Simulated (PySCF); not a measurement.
# VCl₃: ligand-field states, part 2 of 2

PySCF 2.14.0. Atoms count from 0. Earlier steps stand in the parts before.

## Step 5: Ligand-field states: state-averaged CASSCF (pyramidal angle at 105°)

What the job is given:

```
{"job": {"kind": "lf", "basis": {"metal": "x2c-TZVPall", "ligand": "x2c-SVPall"}, "nevpt": true, "reuse": true}, "charge": 0, "metal": "V", "open_shell": "d2"}
V      0.000000     0.000000     0.000000
Cl     2.096059     0.000000    -0.561637
Cl    -1.048030     1.815240    -0.561637
Cl    -1.048030    -1.815240    -0.561637
```

With the program's defaults for keys left out, this is: state-averaged CASSCF of the metal d shell, SC-NEVPT2 on the averaged canonical orbitals, state-interaction spin-orbit coupling.

Standard output:

```text
basis functions 102, electrons 74, active (2e, 5o)
start from the orbitals of the previous structure
stage 1: DIIS on the effective Fock matrix, level shift 0.30
cycle   1  E = -2330.0362047644  dE = -2.330e+03  max|g| = 8.814e-01
cycle   2  E = -2330.4543868612  dE = -4.182e-01  max|g| = 2.295e-01
cycle   3  E = -2330.5000680294  dE = -4.568e-02  max|g| = 7.928e-02
cycle   4  E = -2330.5011744268  dE = -1.106e-03  max|g| = 6.620e-02
cycle   5  E = -2330.4968188650  dE =  4.356e-03  max|g| = 8.665e-02
cycle   6  E = -2330.4952173801  dE =  1.601e-03  max|g| = 9.078e-02
cycle   7  E = -2330.4959300068  dE = -7.126e-04  max|g| = 9.233e-02
cycle   8  E = -2330.4994837270  dE = -3.554e-03  max|g| = 7.699e-02
cycle   9  E = -2330.4999883816  dE = -5.047e-04  max|g| = 7.832e-02
cycle  10  E = -2330.4905516633  dE =  9.437e-03  max|g| = 1.089e-01
cycle  11  E = -2330.4696100288  dE =  2.094e-02  max|g| = 1.581e-01
cycle  12  E = -2330.4189598873  dE =  5.065e-02  max|g| = 2.629e-01
cycle  13  E = -2330.2515750107  dE =  1.674e-01  max|g| = 5.145e-01
cycle  14  E = -2329.7487179475  dE =  5.029e-01  max|g| = 9.990e-01
cycle  15  E = -2328.8516708330  dE =  8.970e-01  max|g| = 1.743e+00
stage 2: quasi-Newton rotations from the point of smallest gradient
cycle  17  E = -2330.5074598376  dE = -6.285e-03  max|g| = 6.346e-02
cycle  18  E = -2330.5109579006  dE = -3.498e-03  max|g| = 1.107e-02
cycle  19  E = -2330.5111047504  dE = -1.468e-04  max|g| = 2.755e-03
cycle  20  E = -2330.5111284772  dE = -2.373e-05  max|g| = 7.434e-04
cycle  21  E = -2330.5111295662  dE = -1.089e-06  max|g| = 2.526e-04
cycle  22  E = -2330.5111297280  dE = -1.618e-07  max|g| = 4.819e-05
cycle  23  E = -2330.5111297379  dE = -9.955e-09  max|g| = 2.032e-05
cycle  24  E = -2330.5111297389  dE = -9.759e-10  max|g| = 5.058e-06
converged average energy = -2330.5111297389

 mult deg   label        CASSCF/cm-1   NEVPT2/cm-1
   3   2   3E                  0.0           0.0
   3   1   3A2              -841.6         187.5
   3   2   3E               5537.8        6586.6
   1   1   1A1             10713.3        7761.2
   1   2   1E              11793.3       10057.6
   3   1   3A1              8048.1       10069.7
   1   2   1E              11570.2       10454.4
   3   1   3A2              9349.8       11343.8
   3   2   3E              16660.9       15608.1
   1   1   1A1             19553.2       18698.1
   1   2   1E              19836.1       18833.3
   1   2   1E              21207.3       20861.6
   1   1   1A1             24943.9       24279.6
   1   1   1A2             24650.5       24314.2
   3   1   3A2             28030.6       27841.4
   1   2   1E              33921.8       34268.7
   1   1   1A1             50685.1       44792.9

spin-orbit levels / cm-1
      0.00  x1  3E 0.70 3A2 0.30
     99.52  x2  3E 0.73 3A2 0.27
    178.22  x1  3E 1.00
    247.82  x2  3E 1.00
    514.61  x2  3A2 0.73 3E 0.27
    573.93  x1  3A2 0.70 3E 0.30
   6709.89  x2  3E 1.00
   6800.49  x2  3E 1.00
   6886.57  x1  3E 0.99
   6893.46  x1  3E 1.00
   7992.77  x1  1A1 0.99
  10171.75  x2  3A1 0.63 1E 0.27 1E 0.07
  10294.17  x1  3A1 1.00
  10312.99  x2  1E 0.72 3A1 0.24 1E 0.04
  10717.62  x2  1E 0.88 3A1 0.11
  11567.98  x1  3A2 1.00
  11608.74  x2  3A2 0.97
  15761.25  x1  3E 1.00
  15771.76  x1  3E 1.00
  15824.16  x2  3E 1.00
  15882.74  x2  3E 1.00
  18925.49  x1  1A1 1.00
  19060.95  x2  1E 1.00
  21083.55  x2  1E 1.00
  24498.90  x1  1A1 1.00
  24534.26  x1  1A2 1.00
  28061.12  x1  3A2 1.00
  28063.47  x2  3A2 1.00
  34488.92  x2  1E 1.00
  45017.67  x1  1A1 1.00
```

Wall time 3.3 s (1 thread of Arm Neoverse V1, shared host); peak memory 0.27 GiB.

Key values:

| quantity | value |
| --- | --- |
| spin-orbit constant ζ | 164 cm⁻¹ |

Powder susceptibility:

| T (K) | χT (cm³ K/mol) | μ(eff) |
| --- | --- | --- |
| 2 | 0.004 | 0.17 |
| 20 | 0.035 | 0.53 |
| 100 | 0.356 | 1.69 |
| 300 | 0.899 | 2.68 |

## Step 6: Ligand-field states: state-averaged CASSCF (pyramidal angle at 110°)

What the job is given:

```
{"job": {"kind": "lf", "basis": {"metal": "x2c-TZVPall", "ligand": "x2c-SVPall"}, "nevpt": true, "reuse": true}, "charge": 0, "metal": "V", "open_shell": "d2"}
V      0.000000     0.000000     0.000000
Cl     2.039133     0.000000    -0.742184
Cl    -1.019566     1.765941    -0.742184
Cl    -1.019566    -1.765941    -0.742184
```

With the program's defaults for keys left out, this is: state-averaged CASSCF of the metal d shell, SC-NEVPT2 on the averaged canonical orbitals, state-interaction spin-orbit coupling.

Standard output:

```text
basis functions 102, electrons 74, active (2e, 5o)
start from the orbitals of the previous structure
stage 1: DIIS on the effective Fock matrix, level shift 0.30
cycle   1  E = -2330.0156840083  dE = -2.330e+03  max|g| = 9.164e-01
cycle   2  E = -2330.4454747316  dE = -4.298e-01  max|g| = 2.523e-01
cycle   3  E = -2330.4913962924  dE = -4.592e-02  max|g| = 8.322e-02
cycle   4  E = -2330.4924044214  dE = -1.008e-03  max|g| = 6.298e-02
cycle   5  E = -2330.4881235610  dE =  4.281e-03  max|g| = 8.801e-02
cycle   6  E = -2330.4871157992  dE =  1.008e-03  max|g| = 9.180e-02
cycle   7  E = -2330.4888022880  dE = -1.686e-03  max|g| = 8.777e-02
cycle   8  E = -2330.4926389633  dE = -3.837e-03  max|g| = 7.138e-02
cycle   9  E = -2330.4912273077  dE =  1.412e-03  max|g| = 8.652e-02
cycle  10  E = -2330.4796101563  dE =  1.162e-02  max|g| = 1.255e-01
cycle  11  E = -2330.4523227815  dE =  2.729e-02  max|g| = 1.909e-01
cycle  12  E = -2330.3838234690  dE =  6.850e-02  max|g| = 3.227e-01
cycle  13  E = -2330.1339735449  dE =  2.498e-01  max|g| = 6.780e-01
cycle  14  E = -2329.5639134813  dE =  5.701e-01  max|g| = 1.161e+00
cycle  15  E = -2328.8934941133  dE =  6.704e-01  max|g| = 1.576e+00
stage 2: quasi-Newton rotations from the point of smallest gradient
cycle  17  E = -2330.4982069885  dE = -5.803e-03  max|g| = 6.733e-02
cycle  18  E = -2330.5021835260  dE = -3.977e-03  max|g| = 8.567e-03
cycle  19  E = -2330.5023299861  dE = -1.465e-04  max|g| = 2.876e-03
cycle  20  E = -2330.5023555131  dE = -2.553e-05  max|g| = 6.957e-04
cycle  21  E = -2330.5023567726  dE = -1.259e-06  max|g| = 2.920e-04
cycle  22  E = -2330.5023569591  dE = -1.865e-07  max|g| = 4.973e-05
cycle  23  E = -2330.5023569701  dE = -1.103e-08  max|g| = 1.843e-05
cycle  24  E = -2330.5023569711  dE = -9.559e-10  max|g| = 5.167e-06
converged average energy = -2330.5023569711

 mult deg   label        CASSCF/cm-1   NEVPT2/cm-1
   3   2   3E                  0.0           0.0
   3   1   3A2              -762.5         175.0
   3   2   3E               5518.6        6652.9
   1   1   1A1             10933.0        8101.0
   3   1   3A1              7903.3        9843.8
   1   2   1E              12093.9       10361.4
   1   2   1E              11702.9       10455.3
   3   1   3A2             10284.5       12144.4
   3   2   3E              16776.0       15571.1
   1   2   1E              19698.4       18662.9
   1   1   1A1             19772.1       19000.4
   1   2   1E              21627.6       21196.6
   1   1   1A1             24627.9       23661.1
   1   1   1A2             24472.4       24033.4
   3   1   3A2             26657.5       26359.4
   1   2   1E              32748.7       33015.3
   1   1   1A1             50122.5       44042.6

spin-orbit levels / cm-1
      0.00  x1  3E 0.67 3A2 0.32
     72.94  x2  3E 0.72 3A2 0.28
    180.52  x1  3E 1.00
    184.40  x2  3E 1.00
    467.99  x2  3A2 0.72 3E 0.28
    535.06  x1  3A2 0.68 3E 0.32
   6777.54  x2  3E 1.00
   6836.32  x2  3E 1.00
   6890.59  x1  3E 0.99
   6900.88  x1  3E 1.00
   8304.79  x1  1A1 0.99
   9985.10  x2  3A1 0.93 1E 0.05
  10038.31  x1  3A1 1.00
  10551.99  x2  1E 0.99
  10672.46  x2  1E 0.95 3A1 0.05
  12338.12  x1  3A2 1.00
  12359.04  x2  3A2 0.99
  15692.08  x1  3E 1.00
  15701.46  x1  3E 1.00
  15759.68  x2  3E 1.00
  15819.91  x2  3E 1.00
  18860.20  x2  1E 1.00
  19196.34  x1  1A1 1.00
  21387.16  x2  1E 1.00
  23849.66  x1  1A1 1.00
  24223.50  x1  1A2 1.00
  26550.98  x1  3A2 1.00
  26552.13  x2  3A2 1.00
  33205.88  x2  1E 1.00
  44237.33  x1  1A1 1.00
```

Wall time 3.3 s (1 thread of Arm Neoverse V1, shared host); peak memory 0.28 GiB.

Key values:

| quantity | value |
| --- | --- |
| spin-orbit constant ζ | 164 cm⁻¹ |

Powder susceptibility:

| T (K) | χT (cm³ K/mol) | μ(eff) |
| --- | --- | --- |
| 2 | 0.005 | 0.20 |
| 20 | 0.050 | 0.63 |
| 100 | 0.409 | 1.81 |
| 300 | 0.909 | 2.70 |

## Step 7: The runs side by side

From the NEVPT2 states (cm⁻¹; the spread is that of the fitted one-electron ligand-field levels):

| step | setting | ground state | next state | orbital spread | Racah B | ζ | μ(eff), 300 K |
| --- | --- | --- | --- | --- | --- | --- | --- |
| 2 | as given | 3E'' | 3A2' at 273 | 13282 | 786 | 164 | 2.66 |
| 3 | pyramidal angle at 95 | 3E | 3A2 at 260 | 13160 | 784 | 164 | 2.67 |
| 4 | pyramidal angle at 100 | 3E | 3A2 at 225 | 12813 | 779 | 164 | 2.67 |
| 5 | pyramidal angle at 105 | 3E | 3A2 at 188 | 12300 | 770 | 164 | 2.68 |
| 6 | pyramidal angle at 110 | 3E | 3A2 at 175 | 11716 | 759 | 164 | 2.70 |

## Step 8: Summary of results

The summary covers parts 1 to 2.

| quantity | value |
| --- | --- |
| spin-orbit constant ζ (step 2, state-averaged CASSCF) | 164 cm⁻¹ |
| ground multiplicity, μ(eff) at 300 K (step 2, 3 donors at 2.17 Å) | 3, 2.66 μB |
| ground multiplicity, μ(eff) at 300 K (step 3, 3 donors at 2.17 Å) | 3, 2.67 μB |
| ground multiplicity, μ(eff) at 300 K (step 4, 3 donors at 2.17 Å) | 3, 2.67 μB |
| ground multiplicity, μ(eff) at 300 K (step 5, 3 donors at 2.17 Å) | 3, 2.68 μB |
| ground multiplicity, μ(eff) at 300 K (step 6, 3 donors at 2.17 Å) | 3, 2.70 μB |

What this shows: In step 2, χT goes from 0.00 at 2 K to 0.89 cm³ K/mol at 300 K, as higher levels fill or mix in. The spread of the ligand-field levels runs from 11716 cm⁻¹ (pyramidal angle at 110) to 13282 cm⁻¹ (as given); μ(eff) at 300 K: 2.66 to 2.70 μB.
